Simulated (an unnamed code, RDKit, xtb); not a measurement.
**Isomers of C3H8OSeSi, a sample narrowed down**

Which of a sample of isomers of C3H8OSeSi is the most stable in the gas at 298.15 K, and what are its properties? The sample is small against all isomers, and the most stable one of this formula need not be in it.

Plan: many cheap relaxations first (GFN2-xTB), then density-functional screening, relaxation at PBE-D3(BJ)/def2-SVP, vibrations (at GFN2-xTB) and a final energy. The numbers are computed, not measured.

**1. Drawing up candidates**

Isomers were taken from a list of plausible structures; this is a sample, not all of them. That gives 14 candidates.

| label | SMILES | spin |
| --- | --- | --- |
| c053 | O[Si@H]([SeH])C1CC1 | singlet |
| c106 | C=C([SiH2]O)[Se]C | singlet |
| c138 | CC[Se][SiH2]C=O | singlet |
| c157 | C=C[Se]CO[SiH3] | singlet |
| c485 | C=CC[Se][SiH2]O | singlet |
| c490 | CO[C@@H]1C[SiH2][Se]1 | singlet |
| c613 | O=C(C[SiH3])C[SeH] | singlet |
| c652 | C1C[Se]CO[SiH2]1 | singlet |
| c662 | C[Si@@H]1OCC[Se]1 | singlet |
| c807 | CO[Si@@H]1CC[Se]1 | singlet |
| c821 | [SiH3]O/C=C\C[SeH] | singlet |
| c902 | O=CC[Se]C[SiH3] | singlet |
| c930 | C=COC[Se][SiH3] | singlet |
| c959 | C=C[Si@H]([SeH])OC | singlet |

Candidates are built by distance geometry, with a force field where one applies, in up to four conformers (letters a to d).

**2. First filter: tight binding**

All 43 starts are relaxed the same way. One of them, c053c (taken from a list of plausible isomers, embedded by distance geometry and UFF), in full:

File start.xyz:

```xyz
14
c053c
C      0.260945     0.680798    -0.990603
C      0.907411    -0.632561    -1.357713
C      1.661053     0.660613    -1.587850
O      1.618517     0.478703     1.672910
Se    -1.697569     0.008510     1.678594
Si     0.141436     1.037034     0.856016
H      1.348276    -0.421809     1.853699
H     -0.002989     2.503210     1.079379
H     -1.338150     0.558350     3.125232
H     -0.532419     1.008825    -1.676229
H      1.377037    -1.227934    -0.550785
H      0.509324    -1.074623    -2.304457
H      1.716799     0.980396    -2.694645
H      2.525509     0.832008    -0.882334
```

Launch:

```console
$ xtb start.xyz --gfn 2 --opt
```

The program printed, cut to the lines that bear on the results:

```text
* xtb version 6.7.1
[...]
          :  # basis functions                  44          :
[...]
          :  # electrons                        36          :
[...]
          :  Hamiltonian                  GFN2-xTB          :
[...]
          :  net charge                          0          :
          :  unpaired electrons                  0          :
[...]
   *** convergence criteria satisfied after 13 iterations ***
[...]
   *** GEOMETRY OPTIMIZATION CONVERGED AFTER 44 ITERATIONS ***
[...]
   *** convergence criteria satisfied after 3 iterations ***
[...]
         ::                     SUMMARY                     ::
         :::::::::::::::::::::::::::::::::::::::::::::::::::::
         :: total energy             -19.515157654711 Eh    ::
         :: gradient norm              0.000209751736 Eh/a0 ::
         :: HOMO-LUMO gap              4.699905786193 eV    ::
         ::.................................................::
         :: SCC energy               -19.721910416970 Eh    ::
         :: -> isotropic ES            0.044533164072 Eh    ::
         :: -> anisotropic ES          0.002030679725 Eh    ::
         :: -> anisotropic XC          0.004269526285 Eh    ::
         :: -> dispersion             -0.009644614756 Eh    ::
         :: repulsion energy           0.206752762259 Eh    ::
         :: add. restraining           0.000000000000 Eh    ::
         :: total charge               0.000000000000 e     ::
         :::::::::::::::::::::::::::::::::::::::::::::::::::::
[...]
        18        2.0000           -0.3766108             -10.2481 (HOMO)
        19                         -0.2038925              -5.5482 (LUMO)
[...]
     #   Z          covCN         q      C6AA      α(0)
     1   6 C        3.756    -0.118    22.815     6.810
     2   6 C        3.813    -0.061    21.671     6.626
     3   6 C        3.813    -0.064    21.713     6.632
     4   8 O        1.576    -0.454    21.967     6.324
     5  34 Se       1.795    -0.458   251.599    27.640
     6  14 Si       3.456     0.566   101.002    19.566
     7   1 H        0.808     0.322     0.657     1.273
     8   1 H        0.921    -0.039     3.841     3.065
     9   1 H        0.926     0.149     1.398     1.849
    10   1 H        0.925     0.038     2.480     2.463
    11   1 H        0.926     0.025     2.662     2.552
    12   1 H        0.926     0.035     2.513     2.479
    13   1 H        0.926     0.036     2.500     2.473
    14   1 H        0.926     0.023     2.690     2.565
[...]
     #   Z sym  total        # sym  WBO       # sym  WBO       # sym  WBO
 ---------------------------------------------------------------------------
     1   6 C    3.932 --    10 H    0.975     3 C    0.975     2 C    0.972
                             6 Si   0.871
     2   6 C    3.951 --     3 C    1.000    11 H    0.986    12 H    0.979
                             1 C    0.972
     3   6 C    3.951 --     2 C    1.000    14 H    0.987    13 H    0.980
                             1 C    0.975
     4   8 O    2.219 --     6 Si   1.232     7 H    0.871
     5  34 Se   1.984 --     9 H    0.966     6 Si   0.856
     6  14 Si   3.867 --     4 O    1.232     1 C    0.871     8 H    0.862
                             5 Se   0.856
     7   1 H    0.896 --     4 O    0.871
     8   1 H    0.998 --     6 Si   0.862
     9   1 H    0.977 --     5 Se   0.966
[...]
molecular dipole:
                 x           y           z       tot (Debye)
 q only:        0.967      -0.138       0.030
   full:        1.161      -0.311      -0.239       3.115
molecular quadrupole (traceless):
[...]
          | TOTAL ENERGY              -19.515157654711 Eh   |
          | GRADIENT NORM               0.000209751736 Eh/α |
          | HOMO-LUMO GAP               4.699905786193 eV   |
           -------------------------------------------------
[...]
```

**3. What the search left**

43 of the 43 relaxations converged; 1 ended on a minimum already found. 42 distinct structures remain, the lowest 22 here:

| label | start | SMILES after | spin | energy (kcal/mol) |
| --- | --- | --- | --- | --- |
| c662a | drawn | C[Si@@H]1OCC[Se]1 | singlet | 0.0 |
| c807b | drawn | CO[Si@@H]1CC[Se]1 | singlet | 14.5 |
| c807a | drawn | CO[Si@@H]1CC[Se]1 | singlet | 14.5 |
| c053c | drawn | O[Si@H]([SeH])C1CC1 | singlet | 16.2 |
| c053d | drawn | O[Si@H]([SeH])C1CC1 | singlet | 16.4 |
| c053b | drawn | O[Si@H]([SeH])C1CC1 | singlet | 16.5 |
| c053a | drawn | O[Si@H]([SeH])C1CC1 | singlet | 17.0 |
| c652a | drawn | C1C[Se]CO[SiH2]1 | singlet | 17.6 |
| c485c | drawn | C=CC[Se][SiH2]O | singlet | 17.9 |
| c652b | drawn | C1C[Se]CO[SiH2]1 | singlet | 18.2 |
| c485b | drawn | C=CC[Se][SiH2]O | singlet | 18.8 |
| c485d | drawn | C=CC[Se][SiH2]O | singlet | 19.4 |
| c485a | drawn | C=CC[Se][SiH2]O | singlet | 20.4 |
| c959a | drawn | C=C[Si@H]([SeH])OC | singlet | 29.2 |
| c959d | drawn | C=C[Si@H]([SeH])OC | singlet | 29.3 |
| c821a | drawn | [SiH3]O/C=C\C[SeH] | singlet | 29.5 |
| c821c | drawn | [SiH3]O/C=C\C[SeH] | singlet | 29.6 |
| c959c | drawn | C=C[Si@H]([SeH])OC | singlet | 29.6 |
| c821b | drawn | [SiH3]O/C=C\C[SeH] | singlet | 29.7 |
| c959b | drawn | C=C[Si@H]([SeH])OC | singlet | 30.0 |
| c157b | drawn | C=C[Se]CO[SiH3] | singlet | 37.1 |
| c157a | drawn | C=C[Se]CO[SiH3] | singlet | 37.4 |

**4. Second filter: single points**

A choice of the minima (the low ones first, few conformers of a pattern, up to a cap) and the lowest that fell apart get a single point at r2SCAN-D4/def2-SVP on the tight-binding geometry, and one at HF/STO-3G for comparison. The lowest singlets are also tried as triplets at the same geometry (label ending in t). Within 30 kcal/mol but not screened, among others: c053b, c053a, c485d, c485a, c959c, c821b. The first, c662a:

File input.yaml:

```yaml
crystal:
  periodic: [false, false, false]
  atoms:
    - {symbol: C, position_ang: [-0.554249, 1.670083, 2.960225]}
    - {symbol: C, position_ang: [0.823815, -0.136553, -0.297351]}
    - {symbol: C, position_ang: [0.420739, 0.897450, -1.334605]}
    - {symbol: O, position_ang: [-0.104297, -0.204196, 0.746098]}
    - {symbol: Se, position_ang: [-0.079326, 2.553781, -0.390218]}
    - {symbol: Si, position_ang: [-0.931178, 1.127315, 1.189701]}
    - {symbol: H, position_ang: [-0.874372, 0.904285, 3.657339]}
    - {symbol: H, position_ang: [0.505326, 1.851734, 3.119078]}
    - {symbol: H, position_ang: [-1.091179, 2.581829, 3.196541]}
    - {symbol: H, position_ang: [-2.342467, 0.855125, 0.925954]}
    - {symbol: H, position_ang: [1.808741, 0.113651, 0.117347]}
    - {symbol: H, position_ang: [0.879322, -1.129102, -0.757457]}
    - {symbol: H, position_ang: [1.235382, 1.113773, -2.022652]}
    - {symbol: H, position_ang: [-0.454932, 0.567943, -1.895001]}
basis:
  gaussian:
    orbitals: def2-SVP
hamiltonian:
  xc: r2scan
  dispersion: d4
scf:
  lower_state_search: off
```

Launch:

```console
$ dft run input.yaml --threads 2 --pin off --max-ram 5220MiB --events-out events.jsonl --progress --plain --runs-dir runs
```

The program printed, cut to the lines that bear on the results:

```text
Warning: RAYON_NUM_THREADS=2 ignored (pool sized by the plan → 2); use --threads N
Functional definition: r2SCAN
  name "r2SCAN"
[...]
1623 factors; their error is unknown
[...]
mean field -78499.40192765 eV, -2884.7998120353 hartree, gradient 2.3e-6 eV, S^2 0.000000; 0 other end points of the search recorded, 0 dependent functions left out
reference -78499.40193889 eV, -2884.7998124485 hartree; 41, 41 occupied and 105, 105 virtual orbitals, 1623 factors
Total energy: -78499.49757811 eV, -2884.8033271251 hartree
Checks for a lower state left out: stability, starts, cluster_reference, orbital_swaps, neighbouring_geometries, increment
```

Run time: 2.9 s. Hardware: 2 threads of Intel Xeon at 2.70GHz, shared host.

Relative energies in kcal/mol, each column from its lowest structure that stays in one piece:

| label | SMILES | spin | GFN2-xTB | HF/STO-3G | r2SCAN-D4/def2-SVP |
| --- | --- | --- | --- | --- | --- |
| c662a | C[Si@@H]1OCC[Se]1 | singlet | 0.0 | 0.0 | 0.0 |
| c053d | O[Si@H]([SeH])C1CC1 | singlet | 16.4 | 47.8 | 13.6 |
| c053c | O[Si@H]([SeH])C1CC1 | singlet | 16.2 | 48.1 | 15.2 |
| c807b | CO[Si@@H]1CC[Se]1 | singlet | 14.5 | 22.6 | 16.1 |
| c807a | CO[Si@@H]1CC[Se]1 | singlet | 14.5 | 25.0 | 19.1 |
| c485b | C=CC[Se][SiH2]O | singlet | 18.8 | 62.7 | 23.7 |
| c959d | C=C[Si@H]([SeH])OC | singlet | 29.3 | 54.4 | 26.0 |
| c485c | C=CC[Se][SiH2]O | singlet | 17.9 | 64.4 | 26.7 |
| c652a | C1C[Se]CO[SiH2]1 | singlet | 17.6 | 28.2 | 29.1 |
| c959a | C=C[Si@H]([SeH])OC | singlet | 29.2 | 55.2 | 29.8 |
| c652b | C1C[Se]CO[SiH2]1 | singlet | 18.2 | 31.5 | 30.7 |
| c821a | [SiH3]O/C=C\C[SeH] | singlet | 29.5 | 80.8 | 52.5 |
| c821c | [SiH3]O/C=C\C[SeH] | singlet | 29.6 | 80.8 | 52.6 |
| c662at | C[Si@@H]1OCC[Se]1 | triplet | – | – | 108.8 |
| c053dt | O[Si@H]([SeH])C1CC1 | triplet | – | – | 142.7 |

Measured from c662a, GFN2-xTB misplaces c821c by 23 kcal/mol against r2SCAN-D4/def2-SVP, so minima dropped on its energies alone could hide the lowest isomer.

**5. Third filter: density-functional geometries**

3 candidates are relaxed at PBE-D3(BJ)/def2-SVP (chosen among the lowest in one piece, one conformer a pattern). The first, c662a:

Edit input.yaml of step 4 so:

```diff
@@ -21,5 +21,7 @@
 hamiltonian:
-  xc: r2scan
-  dispersion: d4
+  xc: pbe
+  dispersion: d3bj
 scf:
-  lower_state_search: off
+  lower_state_search: "off"
+relax:
+  f_tol: 0.006
```

Launch:

```console
$ dft run input.yaml --threads 2 --pin off --max-ram 5220MiB --events-out events.jsonl --progress --plain --runs-dir runs
```

The program printed, cut to the lines that bear on the results:

```text
Warning: RAYON_NUM_THREADS=2 ignored (pool sized by the plan → 2); use --threads N
[...]
Functional definition: PBE
  name "PBE"
[...]
1623 factors; their error is unknown
[...]
mean field -78482.56797682 eV, -2884.1811757530 hartree, gradient 2.9e-6 eV, S^2 0.000000; 0 other end points of the search recorded, 0 dependent functions left out
[...]
reference -78482.56801554 eV, -2884.1811771758 hartree; 41, 41 occupied and 105, 105 virtual orbitals, 1623 factors
relax step   1: F+E_penalty+E_count = -78482.95254513 eV  Δ(F+E_penalty+E_count) = +0.000e0 eV  max|allowed force component| = 1.655e0 eV/Å  Δτ_max = 0.0000 Å  (20 SCF iters, accepted)
[...]
relax step   3: F+E_penalty+E_count = -78483.13209730 eV  Δ(F+E_penalty+E_count) = -2.847e-2 eV  max|allowed force component| = 3.525e-1 eV/Å  Δτ_max = 0.0477 Å  (21 SCF iters, accepted)
[...]
Atom 5 at    -1.008003     1.131659     1.191723 Å, force     0.000841    -0.000288     0.000948 eV/Å
Atom 6 at    -0.829378     0.894322     3.664211 Å, force     0.000127     0.000409    -0.000226 eV/Å
Atom 7 at     0.570733     1.819967     2.998786 Å, force    -0.000545    -0.000443    -0.000832 eV/Å
Atom 8 at    -1.031531     2.613043     3.190382 Å, force     0.000684    -0.000131    -0.000530 eV/Å
Atom 9 at    -2.490100     0.888231     1.131854 Å, force    -0.000396     0.000121    -0.000022 eV/Å
Atom 10 at     1.761643     0.140812     0.222209 Å, force    -0.001092     0.000223     0.000825 eV/Å
Atom 11 at     0.963151    -1.133135    -0.766082 Å, force     0.000212     0.000504     0.000802 eV/Å
Atom 12 at     1.338353     1.181867    -1.947934 Å, force     0.000236    -0.000212     0.000005 eV/Å
Atom 13 at    -0.349575     0.542975    -2.012347 Å, force     0.000380    -0.000182    -0.000467 eV/Å
Dipole moment:     0.170399    -0.086624     0.038963 e Å
Checks for a lower state left out: stability, starts, cluster_reference, orbital_swaps, neighbouring_geometries, increment
```

It took 26 s on 2 threads of Intel Xeon at 2.70GHz, shared host.

Energy change by step (eV): 0.0000, -0.1511, -0.1796, -0.1800, -0.1871, -0.1887, -0.1898, -0.1899, -0.1894, -0.1903, -0.1903.

After the run. Bond lengths: C2–C3 1.528 Å, C2–O4 1.420 Å, C3–Se5 1.999 Å, C1–Si6 1.876 Å, O4–Si6 1.697 Å, Se5–Si6 2.309 Å, C1–H7 1.110 Å, C1–H8 1.108 Å, C1–H9 1.110 Å, Si6–H10 1.503 Å, C2–H11 1.116 Å, C2–H12 1.113 Å, C3–H13 1.107 Å, C3–H14 1.108 Å. Some angles: C2–C3–Se5 108.8°, C3–C2–O4 111.3°, C2–O4–Si6 117.1°, C3–Se5–Si6 85.6°, C1–Si6–O4 113.9°, C1–Si6–Se5 112.4°, O4–Si6–Se5 97.9°, C2–C3–H13 111.8°, C2–C3–H14 111.6°, Se5–C3–H13 107.1°.

**6. The relaxed candidates**

| label | spin | r2SCAN-D4/def2-SVP (kcal/mol) | PBE-D3(BJ)/def2-SVP, relaxed (kcal/mol) | time |
| --- | --- | --- | --- | --- |
| c662a | singlet | 0.0 | 0.0 | 26 s |
| c053d | singlet | 13.6 | 13.6 | 48 s |
| c807b | singlet | 16.1 | 14.8 | 40 s |

c662a: Bond lengths: C2–C3 1.528 Å, C2–O4 1.420 Å, C3–Se5 1.999 Å, C1–Si6 1.876 Å, O4–Si6 1.697 Å, Se5–Si6 2.309 Å, C1–H7 1.110 Å, C1–H8 1.108 Å, C1–H9 1.110 Å, Si6–H10 1.503 Å, C2–H11 1.116 Å, C2–H12 1.113 Å, C3–H13 1.107 Å, C3–H14 1.108 Å. Some angles: C2–C3–Se5 108.8°, C3–C2–O4 111.3°, C2–O4–Si6 117.1°, C3–Se5–Si6 85.6°, C1–Si6–O4 113.9°, C1–Si6–Se5 112.4°, O4–Si6–Se5 97.9°, C2–C3–H13 111.8°, C2–C3–H14 111.6°, Se5–C3–H13 107.1°.

c053d: Bond lengths: C1–C2 1.521 Å, C1–C3 1.520 Å, C2–C3 1.502 Å, C1–Si6 1.862 Å, O4–Si6 1.682 Å, Se5–Si6 2.311 Å, O4–H7 0.974 Å, Si6–H8 1.507 Å, Se5–H9 1.487 Å, C1–H10 1.105 Å, C2–H11 1.103 Å, C2–H12 1.101 Å, C3–H13 1.101 Å, C3–H14 1.102 Å. Some angles: C1–C2–C3 60.4°, C2–C1–C3 59.2°, C2–C1–Si6 120.7°, C3–C1–Si6 122.8°, C1–C3–C2 60.5°, C1–Si6–O4 106.3°, C1–Si6–Se5 112.2°, O4–Si6–Se5 112.6°, C1–C2–H11 117.7°, C1–C2–H12 117.6°.

c807b: Bond lengths: C2–C3 1.548 Å, C1–O4 1.417 Å, C3–Se5 2.023 Å, C2–Si6 1.903 Å, O4–Si6 1.676 Å, Se5–Si6 2.305 Å, C1–H7 1.114 Å, C1–H8 1.114 Å, C1–H9 1.109 Å, Si6–H10 1.498 Å, C2–H11 1.110 Å, C2–H12 1.109 Å, C3–H13 1.106 Å, C3–H14 1.107 Å. Some angles: C2–C3–Se5 103.8°, C3–C2–Si6 97.6°, C1–O4–Si6 124.4°, C3–Se5–Si6 73.8°, C2–Si6–O4 118.3°, C2–Si6–Se5 83.8°, O4–Si6–Se5 117.0°, C2–C3–H13 112.8°, C2–C3–H14 114.5°, Se5–C3–H13 107.6°.

**7. Are they minima? Harmonic frequencies**

The lowest few in one piece go on as finalists. In this search the thermal terms come from GFN2-xTB at its own nearest minimum. The first, c662a:

File start.xyz:

```xyz
14
c662a
C     -0.523134     1.662892     2.924787
C      0.807518    -0.143890    -0.281159
C      0.456353     0.898809    -1.340950
O     -0.240232    -0.287575     0.666887
Se    -0.184472     2.557141    -0.427366
Si    -1.008003     1.131659     1.191723
H     -0.829378     0.894322     3.664211
H      0.570733     1.819967     2.998786
H     -1.031531     2.613043     3.190382
H     -2.490100     0.888231     1.131854
H      1.761643     0.140812     0.222209
H      0.963151    -1.133135    -0.766082
H      1.338353     1.181867    -1.947934
H     -0.349575     0.542975    -2.012347
```

Launch:

```console
$ xtb start.xyz --gfn 2 --ohess tight
```

The program printed, cut to the lines that bear on the results:

```text
* xtb version 6.7.1
[...]
          :  # basis functions                  44          :
[...]
          :  # electrons                        36          :
[...]
          :  Hamiltonian                  GFN2-xTB          :
[...]
          :  net charge                          0          :
          :  unpaired electrons                  0          :
[...]
   *** convergence criteria satisfied after 14 iterations ***
[...]
   *** GEOMETRY OPTIMIZATION CONVERGED AFTER 13 ITERATIONS ***
[...]
   *** convergence criteria satisfied after 3 iterations ***
[...]
         ::                     SUMMARY                     ::
         :::::::::::::::::::::::::::::::::::::::::::::::::::::
         :: total energy             -19.541025552637 Eh    ::
         :: gradient norm              0.000343340267 Eh/a0 ::
         :: HOMO-LUMO gap              3.943618269897 eV    ::
         ::.................................................::
         :: SCC energy               -19.726216579752 Eh    ::
         :: -> isotropic ES            0.040911843779 Eh    ::
         :: -> anisotropic ES          0.002044341946 Eh    ::
         :: -> anisotropic XC          0.001646862741 Eh    ::
         :: -> dispersion             -0.010434115754 Eh    ::
         :: repulsion energy           0.185191027115 Eh    ::
         :: add. restraining           0.000000000000 Eh    ::
         :: total charge               0.000000000000 e     ::
         :::::::::::::::::::::::::::::::::::::::::::::::::::::
[...]
        18        2.0000           -0.3658665              -9.9557 (HOMO)
        19                         -0.2209410              -6.0121 (LUMO)
[...]
molecular dipole:
                 x           y           z       tot (Debye)
 q only:       -0.133      -0.488       0.250
   full:        0.059      -0.966       0.316       2.588
molecular quadrupole (traceless):
[...]
          | TOTAL ENERGY              -19.541025552646 Eh   |
          | TOTAL ENTHALPY            -19.426894373875 Eh   |
          | TOTAL FREE ENERGY         -19.469894691508 Eh   |
          | GRADIENT NORM               0.000343358038 Eh/α |
[...]
```

**8. Zero-point energy and free-energy terms**

As xtb prints them, at 298.15 K, with its own treatment of low modes:

| label | SMILES | spin | lowest mode (cm⁻¹) | zero-point (kcal/mol) | G − E (kcal/mol) |
| --- | --- | --- | --- | --- | --- |
| c662a | C[Si@@H]1OCC[Se]1 | singlet | 72 | 65.9 | 44.6 |
| c053d | O[Si@H]([SeH])C1CC1 | singlet | 20 | 63.0 | 41.0 |
| c807b | CO[Si@@H]1CC[Se]1 | singlet | 61 | 65.6 | 43.8 |

**9. The final energy**

Single points at CCSD(T)/def2-SVP + MP2/def2-TZVPP - MP2/def2-SVP on the refined geometries decide the order.

c662a, CCSD(T)/def2-SVP:

File input.yaml:

```yaml
crystal:
  periodic: [false, false, false]
  atoms:
    - symbol: C
      position_ang: [-0.523134, 1.662892, 2.924787]
    - symbol: C
      position_ang: [0.807518, -0.143890, -0.281159]
    - symbol: C
      position_ang: [0.456353, 0.898809, -1.340950]
    - symbol: O
      position_ang: [-0.240232, -0.287575, 0.666887]
    - symbol: Se
      position_ang: [-0.184472, 2.557141, -0.427366]
    - symbol: Si
      position_ang: [-1.008003, 1.131659, 1.191723]
    - symbol: H
      position_ang: [-0.829378, 0.894322, 3.664211]
    - symbol: H
      position_ang: [0.570733, 1.819967, 2.998786]
    - symbol: H
      position_ang: [-1.031531, 2.613043, 3.190382]
    - symbol: H
      position_ang: [-2.490100, 0.888231, 1.131854]
    - symbol: H
      position_ang: [1.761643, 0.140812, 0.222209]
    - symbol: H
      position_ang: [0.963151, -1.133135, -0.766082]
    - symbol: H
      position_ang: [1.338353, 1.181867, -1.947934]
    - symbol: H
      position_ang: [-0.349575, 0.542975, -2.012347]
basis:
  gaussian:
    orbitals: def2-SVP
correlation:
  method: ccsd_t
  frozen_orbitals: {Si: 5, C: 1, H: 0, O: 1, Se: 9}
```

Launch:

```console
$ dft run input.yaml --threads 2 --pin off --max-ram 5220MiB --events-out events.jsonl --progress --plain --runs-dir runs
```

The program printed, cut to the lines that bear on the results:

```text
Warning: RAYON_NUM_THREADS=2 ignored (pool sized by the plan → 2); use --threads N
Functional definition: HF
  name "HF"
[...]
1458 factors; integrals over basis functions are off by at most 1.2e-3 eV
[...]
mean field -78407.85857262 eV, -2881.4356557883 hartree, gradient 5.4e-6 eV, S^2 0.000000; 0 other end points of the search recorded, 0 dependent functions left out
18 core orbitals not correlated: weight in the atoms' cores, before any rotation towards them, 1.000 or more for the frozen orbitals, at most 0.000 for the correlated occupied ones
reference -78407.85857262 eV, -2881.4356557883 hartree; 23, 23 occupied and 105, 105 virtual orbitals, 1458 factors
second order -25.42999659 eV of doubles, -0.00000000 eV of singles
cycle   1  -26.06923643 eV  change   -6.4e-1 eV  update   1.1e-1
[...]
cycle   9  -26.88147604 eV  change   -1.4e-5 eV  update   2.4e-5
perturbative correction -0.81668499 eV, -0.0300126200 hartree
Total energy: -78435.55673365 eV, -2882.4535444318 hartree
```

It took 47 s on 2 threads of Intel Xeon at 2.70GHz, shared host; peak memory 1.2 GiB.

(Part 1 of 2 ends here.)
